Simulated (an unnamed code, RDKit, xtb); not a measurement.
# C5H12AlB: which of the isomers drawn lies lowest?, part 2 of 2

Which of a sample of isomers of C5H12AlB is the most stable in the gas at 298.15 K, and what are its properties? The sample is small against all isomers, and the most stable one of this formula need not be in it.

xtb, the unnamed code and PySCF; isolated molecules.

### 9 Last filter: a higher level

Single points at CCSD(T)/def2-SVP + MP2/def2-TZVPP - MP2/def2-SVP on the refined geometries decide the order.

c715a, CCSD(T)/def2-SVP:

input.yaml reads:

```yaml
crystal:
  periodic: [false, false, false]
  atoms:
    - {symbol: C, position_ang: [-0.853627, -0.842127, 1.045798]}
    - {symbol: C, position_ang: [-0.878623, -1.399940, -0.380088]}
    - {symbol: C, position_ang: [-0.461407, -0.474908, -1.540113]}
    - {symbol: C, position_ang: [1.021777, -0.065868, -1.544061]}
    - {symbol: C, position_ang: [1.393691, 0.960643, -0.454545]}
    - {symbol: Al, position_ang: [0.629765, 0.534066, 1.306115]}
    - {symbol: B, position_ang: [-0.414521, -1.597437, 2.269265]}
    - {symbol: H, position_ang: [0.243766, -2.622873, 2.155894]}
    - {symbol: H, position_ang: [-0.596933, -1.136451, 3.386013]}
    - {symbol: H, position_ang: [-1.600996, -0.019217, 1.218498]}
    - {symbol: H, position_ang: [-0.244559, -2.313196, -0.403279]}
    - {symbol: H, position_ang: [-1.914331, -1.755860, -0.577786]}
    - {symbol: H, position_ang: [-0.694511, -0.995892, -2.492941]}
    - {symbol: H, position_ang: [-1.097297, 0.441667, -1.539729]}
    - {symbol: H, position_ang: [1.637463, -0.985018, -1.417527]}
    - {symbol: H, position_ang: [1.286807, 0.329924, -2.549375]}
    - {symbol: H, position_ang: [2.493673, 1.117663, -0.395908]}
    - {symbol: H, position_ang: [0.983921, 1.964859, -0.722494]}
    - {symbol: H, position_ang: [0.882786, 1.371983, 2.641555]}
basis:
  gaussian:
    orbitals: def2-SVP
total_charge: 0
correlation:
  method: ccsd_t
  frozen_orbitals: {H: 0, B: 1, Al: 5, C: 1}
```

The run is started by

```bash
$ dft run input.yaml --threads 4 --pin off --max-ram 7830MiB --events-out events.jsonl --progress --plain --runs-dir runs
```

The log of the run, shortened:

```text
Warning: RAYON_NUM_THREADS=4 ignored (pool sized by the plan → 4); use --threads N
Functional definition: HF
  name "HF"
[...]
1660 factors; integrals over basis functions are off by at most 1.3e-3 eV
[...]
mean field -12589.90393996 eV, -462.6704360503 hartree, gradient 2.5e-6 eV, S^2 0.000000; 0 other end points of the search recorded, 0 dependent functions left out
11 core orbitals not correlated: weight in the atoms' cores, before any rotation towards them, 1.000 or more for the frozen orbitals, at most 0.000 for the correlated occupied ones
reference -12589.90393996 eV, -462.6704360503 hartree; 19, 19 occupied and 132, 132 virtual orbitals, 1660 factors
second order -23.46880751 eV of doubles, -0.00000000 eV of singles
cycle   1  -24.94278977 eV  change    -1.5e0 eV  update   1.1e-1
[...]
cycle  10  -25.75104032 eV  change    2.1e-5 eV  update   2.1e-5
perturbative correction -0.86897250 eV, -0.0319341504 hartree
Total energy: -12616.52395278 eV, -463.6487034777 hartree
```

Wall time 46 s (4 threads of Arm Neoverse V1, shared host); peak memory 1.7 GiB.

### 10 c715a at MP2/def2-TZVPP

input.yaml: that of step 9 with these lines changed.

```diff
@@ -24,6 +24,5 @@
   gaussian:
-    orbitals: def2-SVP
-total_charge: 0
+    orbitals: def2-TZVPP
 correlation:
-  method: ccsd_t
+  method: mp2
   frozen_orbitals: {H: 0, B: 1, Al: 5, C: 1}
```

The run is started by

```bash
$ dft run input.yaml --threads 4 --pin off --max-ram 7830MiB --events-out events.jsonl --progress --plain --runs-dir runs
```

The log of the run:

```text
Warning: RAYON_NUM_THREADS=4 ignored (pool sized by the plan → 4); use --threads N
[... 2 set-up lines as earlier in the session ...]
  exchange = exact_x
  correlation = 0
2305 factors; integrals over basis functions are off by at most 1.3e-3 eV
mean field evaluation 1: about -12592.1455 eV, gradient 4.5e1 eV
mean field evaluation 2: about -12592.4268 eV, gradient 4.6e1 eV
mean field evaluation 4: about -12598.4543 eV, gradient 5.8e0 eV
mean field evaluation 8: about -12598.5741 eV, gradient 2.6e-1 eV
mean field -12598.57450389 eV, -462.9890733974 hartree, gradient 2.7e-6 eV, S^2 0.000000; 0 other end points of the search recorded, 0 dependent functions left out
11 core orbitals not correlated: weight in the atoms' cores, before any rotation towards them, 1.000 or more for the frozen orbitals, at most 0.000 for the correlated occupied ones
reference -12598.57450389 eV, -462.9890733974 hartree; 19, 19 occupied and 366, 366 virtual orbitals, 2305 factors
second order -28.56115695 eV of doubles, -0.00000000 eV of singles
Total energy: -12627.13566084 eV, -464.0386765560 hartree
```

It took 14 s on 4 threads of Arm Neoverse V1, shared host; peak memory 1.7 GiB.

### 11 c265b at CCSD(T)/def2-SVP

input.yaml reads:

```yaml
crystal:
  periodic: [false, false, false]
  atoms:
    - {symbol: C, position_ang: [1.104947, -1.698414, -0.669611]}
    - {symbol: C, position_ang: [-0.367871, -1.847309, -0.235034]}
    - {symbol: C, position_ang: [-0.540350, 0.851357, -0.502167]}
    - {symbol: C, position_ang: [0.961139, 0.825132, -0.837748]}
    - {symbol: C, position_ang: [1.689694, -0.356214, -0.171509]}
    - {symbol: Al, position_ang: [1.292014, -1.511833, -2.645081]}
    - {symbol: B, position_ang: [-1.240094, -0.552273, -0.373355]}
    - {symbol: H, position_ang: [-0.007121, -1.495422, -3.595141]}
    - {symbol: H, position_ang: [2.750547, -1.318104, -3.291500]}
    - {symbol: H, position_ang: [1.724169, -2.538611, -0.284063]}
    - {symbol: H, position_ang: [-0.873997, -2.738960, -0.665236]}
    - {symbol: H, position_ang: [-0.438599, -2.026842, 0.876218]}
    - {symbol: H, position_ang: [-2.454658, -0.608475, -0.250893]}
    - {symbol: H, position_ang: [-0.678196, 1.270827, 0.528627]}
    - {symbol: H, position_ang: [-1.111783, 1.557859, -1.141702]}
    - {symbol: H, position_ang: [1.453860, 1.791222, -0.596363]}
    - {symbol: H, position_ang: [1.081721, 0.744766, -1.957393]}
    - {symbol: H, position_ang: [1.594155, -0.261272, 0.937671]}
    - {symbol: H, position_ang: [2.778026, -0.297520, -0.388996]}
basis:
  gaussian: {orbitals: def2-SVP}
correlation: {method: ccsd_t, frozen_orbitals: {H: 0, B: 1, Al: 5, C: 1}}
```

The run is started by

```bash
$ dft run input.yaml --threads 4 --pin off --max-ram 7830MiB --events-out events.jsonl --progress --plain --runs-dir runs
```

The log of the run, shortened:

```text
Warning: RAYON_NUM_THREADS=4 ignored (pool sized by the plan → 4); use --threads N
[... 2 set-up lines as earlier in the session ...]
[...]
1661 factors; integrals over basis functions are off by at most 1.4e-3 eV
[...]
mean field -12589.76714884 eV, -462.6654090692 hartree, gradient 4.3e-6 eV, S^2 0.000000; 0 other end points of the search recorded, 0 dependent functions left out
11 core orbitals not correlated: weight in the atoms' cores, before any rotation towards them, 1.000 or more for the frozen orbitals, at most 0.000 for the correlated occupied ones
reference -12589.76714884 eV, -462.6654090692 hartree; 19, 19 occupied and 132, 132 virtual orbitals, 1661 factors
second order -23.30059973 eV of doubles, -0.00000000 eV of singles
cycle   1  -24.80902315 eV  change    -1.5e0 eV  update   1.1e-1
[...]
cycle   9  -25.61852751 eV  change    1.6e-6 eV  update   2.5e-5
perturbative correction -0.84258283 eV, -0.0309643480 hartree
Total energy: -12616.22825918 eV, -463.6378369383 hartree
```

It took 44 s on 4 threads of Arm Neoverse V1, shared host; peak memory 1.7 GiB.

### 12 Putting it together

Energies in kcal/mol from c715a; G adds the thermal terms to the CCSD(T)/def2-SVP + MP2/def2-TZVPP - MP2/def2-SVP energy.

```csv
label,SMILES,spin,PBE-D3(BJ)/def2-SVP,HF/def2-SVP,MP2/def2-SVP,CCSD(T)/def2-SVP + MP2/def2-TZVPP - MP2/def2-SVP,G,share at equilibrium,T1
c715a,B[C@@H]1CCC[CH2][AlH]1,singlet,0.0,0.0,0.0,0.0,0.0,100.0 %,0.010
c265b,[AlH2][C@@H]1CBCCC1,singlet,7.8,3.2,7.0,8.7,7.6,< 0.1 %,0.009
c896a,B[C@@H]1CC[CH2][AlH][CH2]1,singlet,9.3,10.7,9.1,9.5,9.4,< 0.1 %,0.010
c132c,[BH2]1[CH2]2[AlH]3[CH2][CH2][CH2][CH]123 ‡,singlet,11.9,22.2,13.0,13.7,13.7,< 0.1 %,0.010
```

‡ marks the bonded skeleton alone, with all bonds drawn single: no Lewis structure was assigned that passes a check against the bond lengths.

Lowest found: c715a, `B[C@@H]1CCC[CH2][AlH]1`, a singlet. Some bond lengths: C1–C2 1.531 Å, C2–C3 1.541 Å, C3–C4 1.539 Å, C4–C5 1.542 Å, C1–Al6 2.040 Å, C5–Al6 1.966 Å, C1–B7 1.503 Å, B7–H8 1.224 Å, B7–H9 1.222 Å, C1–H10 1.125 Å, C2–H11 1.112 Å, C2–H12 1.113 Å, C3–H13 1.111 Å, C3–H14 1.116 Å, C4–H15 1.114 Å, C4–H16 1.112 Å. Some angles: C1–C2–C3 118.5°, C2–C1–Al6 112.1°, C2–C1–B7 125.4°, Al6–C1–B7 91.3°, C2–C3–C4 115.0°, C3–C4–C5 114.1°, C4–C5–Al6 113.2°, C1–Al6–C5 108.3°, C1–C2–H11 108.0°, C1–C2–H12 107.3°.

```xyz
19

C    -0.8536   -0.8421    1.0458
C    -0.8786   -1.3999   -0.3801
C    -0.4614   -0.4749   -1.5401
C     1.0218   -0.0659   -1.5441
C     1.3937    0.9606   -0.4545
Al    0.6298    0.5341    1.3061
B    -0.4145   -1.5974    2.2693
H     0.2438   -2.6229    2.1559
H    -0.5969   -1.1365    3.3860
H    -1.6010   -0.0192    1.2185
H    -0.2446   -2.3132   -0.4033
H    -1.9143   -1.7559   -0.5778
H    -0.6945   -0.9959   -2.4929
H    -1.0973    0.4417   -1.5397
H     1.6375   -0.9850   -1.4175
H     1.2868    0.3299   -2.5494
H     2.4937    1.1177   -0.3959
H     0.9839    1.9649   -0.7225
H     0.8828    1.3720    2.6416
```

### 13 Outcome

This closing draws on all 2 parts.

| quantity | value |
| --- | --- |
| lowest structure found | B[C@@H]1CCC[CH2][AlH]1, singlet |
| next finalist | [AlH2][C@@H]1CBCCC1, singlet, 7.6 kcal/mol higher in G |
| share at equilibrium, among the finalists | 100.0 % |
| funnel | 16 starts, 13 minima at GFN2-xTB, 12 screening runs, 5 relaxed, 4 ranked |

**Reading.** The search ends on `B[C@@H]1CCC[CH2][AlH]1`. Among the finalists first place is clear (7.6 kcal/mol); structures outside the list aren't covered. PBE-D3(BJ)/def2-SVP, HF/def2-SVP and MP2/def2-SVP already put its bonding pattern lowest among the structures in one piece. 3 minima inside the window were never screened. The search is not exhaustive (a finite list of starts, one conformer a finalist), so a lower isomer can't be ruled out. Only 5 drawn patterns were tried, so whole families of isomers are missing, and the result ranks this sample alone.
